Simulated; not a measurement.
# Iron, dhcp under PBEsol: from relaxation to bulk modulus, part 2 of 3

The plan for iron in the dhcp structure: relax it, solve it on a dense k-mesh, then scale the cell to 7 volumes from 88 to 112 % of the relaxed one and try a fit of the equation of state. The start is ferromagnetic. The k-meshes are 14×14×4 for the relaxation; 20×20×6 for the dense run; 17×17×5 for the volumes.

DFT, PBEsol, plane waves (420 eV) with PAW, scalar-relativistic. Earlier steps stand in the parts before.

## (4) Equation of state: 88 %

Contents of input.yaml:

```yaml
crystal:
  lattice:
    - [2.3182304192, 0.0, 0.0]
    - [-1.1591152096, 2.0076464348, 0.0]
    - [0.0, 0.0, 7.4729493418]
  atoms:
    - { symbol: Fe, position: [0.0, 0.0, 0.0], spin: -0.012 }
    - { symbol: Fe, position: [0.0, 0.0, 0.5], spin: -0.012 }
    - { symbol: Fe, position: [0.3333333333, 0.6666666667, 0.25], spin: 0.445 }
    - { symbol: Fe, position: [0.6666666667, 0.3333333333, 0.75], spin: 0.445 }
hamiltonian:
  xc: pbesol
  pseudopotentials:
    kind: paw
    paw:
      Fe: "pseudopotentials/Fe.paw"
basis:
  ecutwfc: 420
  fft_grid_basis: typed
kpoints:
  mp_grid: { grid: [17, 17, 5], shift: [0, 0, 0] }
magnetization:
  spin_polarized: true
scf:
  occupations: { method: fermi_dirac, width: 0.05 }
  lower_state_search: "off"
output:
  stress: true
```

The run is started by

```sh
$ dft run input.yaml --threads 2 --pin off --max-ram 5120MiB --backend cpu --events-out ev --progress --plain --runs-dir out
```

What it wrote (excerpt; [...] marks lines left out):

```text
Warning: <dir> the record states the generating functional pbe (its physics header spells it `PBE`), which answers neither for hamiltonian.xc's functional nor for the pbesol family's — results may be inconsistent (PPs are generated against a specific XC)
Warning: RAYON_NUM_THREADS=2 ignored (pool sized by the plan → 2); use --threads N
[...]
Pseudopotentials: kind: paw
Pseudopotential: Fe, paw, valence charge 16, recommended cutoff 420 eV (normal), <dir>
Functional definition: PBEsol
[...]
Crystal: 4 atoms, lattice volume = 34.781 Å³
Basis set: ecut = 420 eV, 661 PW (Γ)
Bands: 39, of which v1, the nominal top of the filled ones, is band 32 counted from 1 (31 counted from 0)
Symmetry: 24 space group operations
[...]
WARN: the starting moments were not kept: the SCF closed with an absolute magnetisation of 5.2e-5 μB, where they sum to 0.914 μB in size (4 sites). That is at most 0.1 of that sum. Measured as dr2_m measures the in/out step, that magnetisation stands 1.5e-9 eV from none, at or under the [...]
SCF converged after 25 iterations
Magnetization: -0.0000 μB (32.0000 up, 32.0000 down)
Absolute magnetization: 0.0001 μB (∫|ρ↑−ρ↓|, with the PAW one-centre terms)
Spin contamination: 0.0000 ħ² per cell (⟨S²⟩ above its minimum at these occupations)
Per-site moments (μB) at R_I (Å): [(-5.610547197547717e-6, 0.9480061472875967), (-5.6105471975167095e-6, 0.9480061472875967), (-1.915039087852298e-5, 0.9480061472875967), (-1.9150390878453348e-5, 0.9480061472875967)]
Free energy (F): -17794.595321 eV
[...]
E sigma→0 (E₀):  -17794.570304 eV
Entropy (-TS):   -0.050035 eV (-12.509 meV/atom)
Fermi energy:    25.214980 eV
[...]
--- Stress (GPa, compression-positive) ---
       53.551366       0.000000       0.000000
        0.000000      53.551366       0.000000
        0.000000       0.000000      53.351348
  P = ⅓ Tr σ = 53.4847 GPa (534.847 kbar)
```

It took 22 s on 2 threads of Arm Neoverse V1, shared host; peak memory 0.44 GiB.

## (5) Equation of state: 92 %

input.yaml: that of step 4 with these lines changed.

```diff
@@ -2,5 +2,5 @@
   lattice:
-    - [2.3182304192, 0.0, 0.0]
-    - [-1.1591152096, 2.0076464348, 0.0]
-    - [0.0, 0.0, 7.4729493418]
+    - [2.3528359751, 0.0, 0.0]
+    - [-1.1764179876, 2.0376157253, 0.0]
+    - [0.0, 0.0, 7.5845023454]
   atoms:
```

The run is started by

```sh
$ dft run input.yaml --threads 2 --pin off --max-ram 5120MiB --backend cpu --events-out ev --progress --plain --runs-dir out
```

What it wrote (excerpt; [...] marks lines left out):

```text
Warning: <dir> the record states the generating functional pbe (its physics header spells it `PBE`), which answers neither for hamiltonian.xc's functional nor for the pbesol family's — results may be inconsistent (PPs are generated against a specific XC)
Warning: RAYON_NUM_THREADS=2 ignored (pool sized by the plan → 2); use --threads N
[...]
[... 3 set-up lines as earlier in the session ...]
[...]
Crystal: 4 atoms, lattice volume = 36.361 Å³
Basis set: ecut = 420 eV, 673 PW (Γ)
Bands: 39, of which v1, the nominal top of the filled ones, is band 32 counted from 1 (31 counted from 0)
[... 1 set-up line as earlier in the session ...]
[...]
WARN: the starting moments were not kept: the SCF closed with an absolute magnetisation of 2.5e-4 μB, where they sum to 0.914 μB in size (4 sites). That is at most 0.1 of that sum. Measured as dr2_m measures the in/out step, that magnetisation stands 4.4e-8 eV from none, at or under the [...]
SCF converged after 30 iterations
Magnetization: 0.0002 μB (32.0001 up, 31.9999 down)
Absolute magnetization: 0.0003 μB (∫|ρ↑−ρ↓|, with the PAW one-centre terms)
Spin contamination: 0.0000 ħ² per cell (⟨S²⟩ above its minimum at these occupations)
Per-site moments (μB) at R_I (Å): [(1.0442113685252079e-5, 0.9621575791113873), (1.044211368515856e-5, 0.9621575791113873), (0.00010801420401431014, 0.9621575791113873), (0.00010801420401413947, 0.9621575791113873)]
Free energy (F): -17795.009236 eV
[...]
E sigma→0 (E₀):  -17794.982868 eV
Entropy (-TS):   -0.052735 eV (-13.184 meV/atom)
Fermi energy:    23.939686 eV
[...]
--- Stress (GPa, compression-positive) ---
       31.403903       0.000000       0.000000
        0.000000      31.403903      -0.000000
        0.000000      -0.000000      30.943047
  P = ⅓ Tr σ = 31.2503 GPa (312.503 kbar)
```

It took 26 s on 2 threads of Arm Neoverse V1, shared host; peak memory 0.44 GiB.

## (6) Equation of state: 96 %

input.yaml: that of step 5 with these lines changed.

```diff
@@ -2,5 +2,5 @@
   lattice:
-    - [2.3528359751, 0.0, 0.0]
-    - [-1.1764179876, 2.0376157253, 0.0]
-    - [0.0, 0.0, 7.5845023454]
+    - [2.3864524593, 0.0, 0.0]
+    - [-1.1932262297, 2.0667284547, 0.0]
+    - [0.0, 0.0, 7.6928670196]
   atoms:
```

The run is started by

```sh
$ dft run input.yaml --threads 2 --pin off --max-ram 5120MiB --backend cpu --events-out ev --progress --plain --runs-dir out
```

What it wrote (excerpt; [...] marks lines left out):

```text
Warning: <dir> the record states the generating functional pbe (its physics header spells it `PBE`), which answers neither for hamiltonian.xc's functional nor for the pbesol family's — results may be inconsistent (PPs are generated against a specific XC)
Warning: RAYON_NUM_THREADS=2 ignored (pool sized by the plan → 2); use --threads N
[...]
[... 3 set-up lines as earlier in the session ...]
[...]
Crystal: 4 atoms, lattice volume = 37.942 Å³
Basis set: ecut = 420 eV, 721 PW (Γ)
[...]
Spin contamination: 0.0279 ħ² per cell (⟨S²⟩ above its minimum at these occupations)
Per-site moments (μB) at R_I (Å): [(0.008479934602867422, 0.9759045446753161), (0.008479934602867412, 0.9759045446753158), (0.3034666597943978, 0.9759045446753161), (0.3034666597943978, 0.9759045446753158)]
Free energy (F): -17795.227929 eV
[...]
E sigma→0 (E₀):  -17795.203030 eV
Entropy (-TS):   -0.049799 eV (-12.450 meV/atom)
Fermi energy:    22.777595 eV
[...]
--- Stress (GPa, compression-positive) ---
       13.938002      -0.000000       0.000000
       -0.000000      13.938002       0.000000
        0.000000       0.000000      13.416955
  P = ⅓ Tr σ = 13.7643 GPa (137.643 kbar)
```

Run time: 16 s. Hardware: 2 threads of Arm Neoverse V1, shared host; peak memory 0.45 GiB.

## (7) Equation of state: 100 %

input.yaml: that of step 6 with these lines changed.

```diff
@@ -2,5 +2,5 @@
   lattice:
-    - [2.3864524593, 0.0, 0.0]
-    - [-1.1932262297, 2.0667284547, 0.0]
-    - [0.0, 0.0, 7.6928670196]
+    - [2.4191476518, 0.0, 0.0]
+    - [-1.2095738259, 2.0950433219, 0.0]
+    - [0.0, 0.0, 7.7982618564]
   atoms:
@@ -28 +28,5 @@
   stress: true
+  write_density: true
+  write_potential: true
+  elf: true
+  volumetric_format: npy
```

The run is started by

```sh
$ dft run input.yaml --threads 2 --pin off --max-ram 5120MiB --backend cpu --events-out ev --progress --plain --runs-dir out
```

What it wrote:

```text
Warning: <dir> the record states the generating functional pbe (its physics header spells it `PBE`), which answers neither for hamiltonian.xc's functional nor for the pbesol family's — results may be inconsistent (PPs are generated against a specific XC)
Warning: RAYON_NUM_THREADS=2 ignored (pool sized by the plan → 2); use --threads N
[... 6 set-up lines as earlier in the session ...]
Crystal: 4 atoms, lattice volume = 39.523 Å³
Basis set: ecut = 420 eV, 741 PW (Γ)
Bands: 39, of which v1, the nominal top of the filled ones, is band 32 counted from 1 (31 counted from 0)
[... 1 set-up line as earlier in the session ...]
Space group: P63/mmc (ITA 194), of the structure as read, at distance tolerance 3.4e-5 Å
Magnetic group: BNS 194.263 (UNI 1493), of the structure as read, at distance tolerance 3.4e-5 Å
k-points: 99 of 1445
[... 5 set-up lines as earlier in the session ...]
Starting moments: Σ|m| = 0.914 μB on 4 of 4 sites
[... 2 set-up lines as earlier in the session ...]
SCF iter   1: F=—  HF=-17796.652489 eV  |F-HF|=—  |Δ(HF+E_count)|=         —  Δρ=7.90e-2 (↑7.90e-2 ↓7.20e-2)  dr2=5.38e0  dr2_m=1.70e-2  M=0.656 μB ∫|m|=0.743 μB  β_m=0.30  ethr=3.10e-3  ⟨swp⟩=4.6  Hψ=23695  notcnv=0
preconditioner: auto → none  [metal: Δε(μ)=0.003 eV  Ē_g=4.389 eV  σ=0.050 eV  W_gap=0.01  n_scr=6 (ndim 8)  ℏωp=33.4 eV  f_vac=0.000  D(μ)=5.92/eV (n_scr^D=84)  sad-step TF]
SCF iter   2: F=—  HF=-17795.634011 eV  |F-HF|=—  |Δ(HF+E_count)|=    1.02e0  Δρ=3.14e-2 (↑3.14e-2 ↓2.83e-2)  dr2=9.04e-1  dr2_m=5.44e-3  M=0.672 μB ∫|m|=0.771 μB  β_m=0.30  ethr=3.10e-3  ⟨swp⟩=3.0  Hψ=14075  notcnv=0  defer=5
SCF iter   3: F=—  HF=-17795.344337 eV  |F-HF|=—  |Δ(HF+E_count)|=   2.90e-1  Δρ=1.08e-2 (↑9.95e-3 ↓1.08e-2)  dr2=1.68e-1  dr2_m=2.37e-3  M=0.674 μB ∫|m|=0.784 μB  β_m=0.30  ethr=1.41e-3  ⟨swp⟩=2.0  Hψ=11933  notcnv=0  defer=5
SCF iter   4: F=—  HF=-17795.336400 eV  |F-HF|=—  |Δ(HF+E_count)|=   7.94e-3  Δρ=1.33e-2 (↑1.32e-2 ↓1.33e-2)  dr2=3.07e-1  dr2_m=1.11e-3  M=0.693 μB ∫|m|=0.804 μB  β_m=0.30  ethr=2.62e-4  ⟨swp⟩=2.0  Hψ=9748  notcnv=0  defer=3
SCF iter   5: F=—  HF=-17795.280260 eV  |F-HF|=—  |Δ(HF+E_count)|=   5.61e-2  Δρ=2.41e-3 (↑2.41e-3 ↓2.33e-3)  dr2=2.82e-3  dr2_m=7.31e-4  M=0.689 μB ∫|m|=0.808 μB  β_m=0.30  ethr=2.62e-4  ⟨swp⟩=3.0  Hψ=13352  notcnv=0  defer=2
Mixer restart at iter 5: flushing history
spin-set hold released at iteration 5 (site moments contracting): the magnetisation degrees of freedom join the quasi-Newton model from the next iteration; the mixer history was flushed
SCF iter   6: F=—  HF=-17795.286705 eV  |F-HF|=—  |Δ(HF+E_count)|=   6.44e-3  Δρ=4.74e-3 (↑4.37e-3 ↓4.74e-3)  dr2=3.37e-2  dr2_m=5.35e-4  M=0.698 μB ∫|m|=0.820 μB  β_m=0.30  ethr=4.40e-6  ⟨swp⟩=2.0  Hψ=11350  notcnv=0  defer=2
SCF iter   7: F=—  HF=-17795.328497 eV  |F-HF|=—  |Δ(HF+E_count)|=   4.18e-2  Δρ=2.70e-2 (↑2.48e-2 ↓2.70e-2)  dr2=1.26e0  dr2_m=1.09e-3  M=0.656 μB ∫|m|=0.786 μB  β_m=0.01  ethr=4.40e-6  ⟨swp⟩=2.6  Hψ=16158  notcnv=0  defer=1  recentre
SCF iter   8: F=—  HF=-17795.286174 eV  |F-HF|=—  |Δ(HF+E_count)|=   4.23e-2  Δρ=2.02e-3 (↑2.02e-3 ↓1.67e-3)  dr2=1.60e-3  dr2_m=4.77e-4  M=0.695 μB ∫|m|=0.818 μB  β_m=0.04  ethr=4.40e-6  ⟨swp⟩=2.3  Hψ=15950  notcnv=0
SCF iter   9: F=—  HF=-17795.287231 eV  |F-HF|=—  |Δ(HF+E_count)|=   1.06e-3  Δρ=1.77e-3 (↑1.77e-3 ↓1.28e-3)  dr2=1.06e-3  dr2_m=4.12e-4  M=0.698 μB ∫|m|=0.822 μB  β_m=0.04  ethr=2.49e-6  ⟨swp⟩=1.0  Hψ=8243  notcnv=0
SCF iter  10: F=—  HF=-17795.288382 eV  |F-HF|=—  |Δ(HF+E_count)|=   1.15e-3  Δρ=1.19e-3 (↑1.19e-3 ↓9.36e-4)  dr2=1.71e-4  dr2_m=3.34e-4  M=0.705 μB ∫|m|=0.831 μB  β_m=0.10  ethr=1.66e-6  ⟨swp⟩=2.1  Hψ=10081  notcnv=0
SCF iter  11: F=—  HF=-17795.291097 eV  |F-HF|=—  |Δ(HF+E_count)|=   2.72e-3  Δρ=1.00e-3 (↑8.26e-4 ↓1.00e-3)  dr2=5.61e-5  dr2_m=2.86e-4  M=0.721 μB ∫|m|=0.852 μB  β_m=0.28  ethr=2.68e-7  ⟨swp⟩=2.0  Hψ=14155  notcnv=0
SCF iter  12: F=—  HF=-17795.292060 eV  |F-HF|=—  |Δ(HF+E_count)|=   9.63e-4  Δρ=1.11e-3 (↑1.06e-3 ↓1.11e-3)  dr2=1.35e-4  dr2_m=3.82e-4  M=0.779 μB ∫|m|=0.914 μB  β_m=0.67  ethr=8.76e-8  ⟨swp⟩=2.5  Hψ=14966  notcnv=0
SCF iter  13: F=—  HF=-17795.292307 eV  |F-HF|=—  |Δ(HF+E_count)|=   2.47e-4  Δρ=1.02e-3 (↑1.02e-3 ↓1.00e-3)  dr2=1.77e-4  dr2_m=3.23e-4  M=0.786 μB ∫|m|=0.922 μB  β_m=0.25  ethr=8.76e-8  ⟨swp⟩=2.0  Hψ=14397  notcnv=0
SCF iter  14: F=—  HF=-17795.292522 eV  |F-HF|=—  |Δ(HF+E_count)|=   2.15e-4  Δρ=9.40e-4 (↑6.24e-4 ↓9.40e-4)  dr2=6.68e-5  dr2_m=2.17e-4  M=0.825 μB ∫|m|=0.964 μB  β_m=0.32  ethr=8.76e-8  ⟨swp⟩=2.3  Hψ=14246  notcnv=0
SCF iter  15: F=—  HF=-17795.292637 eV  |F-HF|=—  |Δ(HF+E_count)|=   1.15e-4  Δρ=6.39e-4 (↑5.22e-4 ↓6.39e-4)  dr2=7.62e-5  dr2_m=8.65e-5  M=0.869 μB ∫|m|=1.013 μB  β_m=0.85  ethr=8.76e-8  ⟨swp⟩=2.3  Hψ=14374  notcnv=0
SCF iter  16: F=—  HF=-17795.292755 eV  |F-HF|=—  |Δ(HF+E_count)|=   1.18e-4  Δρ=8.63e-4 (↑4.16e-4 ↓8.63e-4)  dr2=6.69e-4  dr2_m=2.70e-5  M=0.908 μB ∫|m|=1.059 μB  β_m=0.82  ethr=8.76e-8  ⟨swp⟩=2.1  Hψ=13736  notcnv=0  recentre
SCF iter  17: F=—  HF=-17795.292748 eV  |F-HF|=—  |Δ(HF+E_count)|=   6.40e-6  Δρ=7.48e-4 (↑7.48e-4 ↓3.29e-4)  dr2=5.02e-4  dr2_m=1.94e-5  M=0.898 μB ∫|m|=1.051 μB  β_m=0.91  ethr=8.76e-8  ⟨swp⟩=2.0  Hψ=11056  notcnv=0
SCF iter  18: F=—  HF=-17795.292757 eV  |F-HF|=—  |Δ(HF+E_count)|=   8.59e-6  Δρ=6.90e-4 (↑2.86e-4 ↓6.90e-4)  dr2=4.20e-4  dr2_m=1.73e-5  M=0.900 μB ∫|m|=1.058 μB  β_m=0.94  ethr=8.76e-8  ⟨swp⟩=2.0  Hψ=10398  notcnv=0
SCF iter  19: F=—  HF=-17795.292771 eV  |F-HF|=—  |Δ(HF+E_count)|=   1.36e-5  Δρ=3.87e-4 (↑3.87e-4 ↓2.63e-4)  dr2=7.42e-5  dr2_m=9.96e-6  M=0.902 μB ∫|m|=1.066 μB  β_m=0.79  ethr=8.76e-8  ⟨swp⟩=2.6  Hψ=14463  notcnv=0
SCF iter  20: F=—  HF=-17795.292768 eV  |F-HF|=—  |Δ(HF+E_count)|=   2.37e-6  Δρ=2.47e-4 (↑2.47e-4 ↓2.21e-4)  dr2=3.29e-5  dr2_m=4.72e-6  M=0.893 μB ∫|m|=1.067 μB  β_m=0.65  ethr=8.76e-8  ⟨swp⟩=2.0  Hψ=13975  notcnv=0
SCF iter  21: F=—  HF=-17795.292764 eV  |F-HF|=—  |Δ(HF+E_count)|=   4.02e-6  Δρ=1.14e-4 (↑1.14e-4 ↓1.03e-4)  dr2=6.88e-6  dr2_m=1.05e-6  M=0.893 μB ∫|m|=1.075 μB  β_m=0.82  ethr=5.13e-8  ⟨swp⟩=2.0  Hψ=10532  notcnv=0
SCF iter  22: F=—  HF=-17795.292763 eV  |F-HF|=—  |Δ(HF+E_count)|=   1.09e-6  Δρ=3.61e-5 (↑3.61e-5 ↓2.45e-5)  dr2=5.40e-7  dr2_m=8.89e-8  M=0.893 μB ∫|m|=1.080 μB  β_m=0.81  ethr=1.07e-8  ⟨swp⟩=2.0  Hψ=11127  notcnv=0
iter 23 did not close the SCF: its close was put off for a magnetic moment that had not settled (scf_convergence_deferred on its scf_iter line)
SCF iter  23: F=-17795.292763 eV  HF=-17795.292763 eV  |F-HF|=4.55e-8  |Δ(HF+E_count)|=   2.66e-8  Δρ=7.81e-6 (↑7.81e-6 ↓5.21e-6)  dr2=4.73e-8  dr2_m=2.57e-9  M=0.893 μB ∫|m|=1.082 μB  β_m=0.69  ethr=1.56e-10  ⟨swp⟩=7.0  Hψ=53527  notcnv=0
SCF iter  24: F=-17795.292763 eV  HF=-17795.292763 eV  |F-HF|=6.04e-9  |Δ(HF+E_count)|=   2.97e-9  Δρ=2.01e-6 (↑1.77e-6 ↓2.01e-6)  dr2=6.94e-9  dr2_m=5.32e-10  M=0.893 μB ∫|m|=1.083 μB  ethr=7.39e-11  ⟨swp⟩=5.9  Hψ=47026  notcnv=0
SCF 1 converged in 24 iterations: F = -17795.292763 eV  dr2 = 6.94e-9
SCF converged after 24 iterations
Magnetization: 0.8933 μB (32.4467 up, 31.5533 down)
Absolute magnetization: 1.1232 μB (∫|ρ↑−ρ↓|, with the PAW one-centre terms)
Spin contamination: 0.0673 ħ² per cell (⟨S²⟩ above its minimum at these occupations)
Per-site moments (μB) at R_I (Å): [(-0.022140734839429244, 0.9892747615251037), (-0.022140734839429216, 0.9892747615251037), (0.47153854725841693, 0.9892747615251037), (0.4715385472584166, 0.9892747615251037)]
Free energy (F): -17795.292763 eV
Harris-Foulkes:  -17795.292763 eV  (|F-HF|=6.04e-9)
Internal energy: -17795.244669 eV  (E = F + TS)
E sigma→0 (E₀):  -17795.268716 eV
Entropy (-TS):   -0.048094 eV (-12.024 meV/atom)
Fermi energy:    21.710127 eV
--- Per-component energies (eV) ---
  E_band       = -663.825269
  E_kinetic    = 1426.145850
  E_local      = -7545.433480  (includes V_loc(G=0)·N_el)
  E_nonlocal   = 857.365008
  E_hartree    = 3194.301351
  E_xc         = -476.986525
  E_vxc        = -617.091629  (∫ρ·V_xc dr)
  E_paw        = -5328.344102  (= ΣΔE_a)
  E_vpaw       = -1173.417295  (= ΣTr[D̂ρ^β])
  E_aug_tail   = 0.004455  (compensation charges beyond the density's cutoff)
  E_ewald      = -9923.014033
  E_core_change = 0.716807  (= ΣΔE_core)
  E_smearing   = -0.048094  (= −TS)
  E_closure    = 0.000000  (closes the sum)
  Σ components = -17795.292763   (vs F -17795.292763, Δ=0.00e0)
--- Stress (GPa, compression-positive) ---
       -0.002040       0.000000       0.000000
        0.000000      -0.002040       0.000000
        0.000000       0.000000      -0.194852
  P = ⅓ Tr σ = -0.0663 GPa (-0.663 kbar)
--- Band table (eV; the first three rows and the last of 198) ---
  k-point 0 ↑: bands = ["-65.4967", "-65.4791", "-65.2017", "-65.1839", "-31.9260", "-31.6927", "-31.4124", "-31.3859", "-31.3859", "-31.3775", "-31.3775", "-31.1683", "-31.1085", "-31.1085", "-31.0998", "-31.0998", "12.4476", "14.8685", "14.9051", "16.4689", "19.2669", "19.4325", "19.6550", "19.6550", "19.7969", "19.7969", "19.9139", "20.0099", "20.0099", "20.2953", "20.2953", "21.1367", "21.1367", "21.3929", "21.3929", "21.8795", "22.0639", "22.0639", "22.5224"]
  k-point 1 ↑: bands = ["-65.4951", "-65.4808", "-65.1999", "-65.1855", "-31.9106", "-31.7294", "-31.3851", "-31.3851", "-31.3783", "-31.3783", "-31.3746", "-31.1847", "-31.1077", "-31.1077", "-31.1007", "-31.1007", "12.5605", "14.1143", "15.6085", "16.4507", "19.3730", "19.5397", "19.6810", "19.6810", "19.8287", "19.8287", "19.8706", "19.9720", "19.9720", "20.2333", "20.2333", "21.1804", "21.1804", "21.3956", "21.3956", "21.5338", "22.1027", "22.1027", "22.4789"]
  k-point 2 ↑: bands = ["-65.4908", "-65.4854", "-65.1953", "-65.1898", "-31.8664", "-31.8005", "-31.3831", "-31.3831", "-31.3805", "-31.3805", "-31.3008", "-31.2316", "-31.1055", "-31.1055", "-31.1028", "-31.1028", "12.8930", "13.4245", "16.1166", "16.3649", "19.5759", "19.7498", "19.7529", "19.7529", "19.8445", "19.8445", "19.9606", "19.9606", "19.9790", "20.0942", "20.0942", "20.7522", "21.2775", "21.2775", "21.3639", "21.3639", "22.2159", "22.2159", "22.3625"]
  k-point 98 ↓: bands = ["-65.1236", "-65.1235", "-64.8346", "-64.8345", "-31.5395", "-31.5326", "-31.4773", "-31.4513", "-31.4486", "-31.4382", "-31.1974", "-31.1936", "-31.1369", "-31.1026", "-30.9887", "-30.9862", "17.7806", "17.8186", "18.0810", "18.1500", "18.2356", "18.3483", "18.4010", "18.4697", "19.3769", "19.5086", "19.6273", "19.7352", "21.0074", "21.0499", "21.7254", "21.7813", "22.4940", "22.5706", "22.7640", "22.7988", "27.6644", "27.8355", "28.7702"]
```

Wall time 23 s (2 threads of Arm Neoverse V1, shared host); peak memory 0.47 GiB.

Density in a lattice plane of the grid's cell (edges 2.42 and 7.80 Å, at 0.000 of the third edge), which holds Fe. It is the smooth density of the valence electrons, not physical close to the nuclei.

Values in e/Å³, 12 rows by 6 columns:
```
 3.35  1.56  0.46  0.34  0.46  1.56
 0.36  0.38  0.45  0.52  0.45  0.38
 0.36  0.44  1.04  1.99  1.04  0.45
 0.35  0.37  0.44  0.50  0.44  0.37
 3.46  1.60  0.46  0.34  0.46  1.60
33.09 12.12  1.19  0.42  1.19 12.12
 3.46  1.60  0.46  0.34  0.46  1.60
 0.35  0.37  0.44  0.50  0.44  0.37
 0.36  0.45  1.04  1.99  1.04  0.44
 0.36  0.38  0.45  0.52  0.45  0.38
 3.35  1.56  0.46  0.34  0.46  1.56
35.47 12.87  1.25  0.43  1.25 12.87
```
Columns run along the first of these edges and rows up along the second, over one cell in 6 and 12 even steps from the bottom left corner. Atoms in the plane (fractional): Fe at (0.00, 0.00), Fe at (0.00, 0.50).

Spin density (up less down) in a lattice plane of the grid's cell (edges 2.42 and 7.80 Å, at 0.000 of the third edge), which holds Fe.

Ten even steps from ' ' (-0.05 e/Å³) to '@' (0.04 e/Å³):
```
..::==========::
========++======
====++******++==
====**%%@@%%**==
==++**%%@@%%**++
====**%%@@%%**==
====++******++==
========++======
..::==========::
  ==**++++++**==
..::==========::
========++======
====++******++==
====**%%@@%%**==
==++**%%@@%%**++
====**%%@@%%**==
====++******++==
========++======
..::==========::
  ++**++++++**++
```
Columns run along the first of these edges and rows up along the second, over one cell in 8 and 20 even steps from the bottom left corner. Atoms in the plane (fractional): Fe at (0.00, 0.00), Fe at (0.00, 0.50).

(Continued in part 3 of 3.)
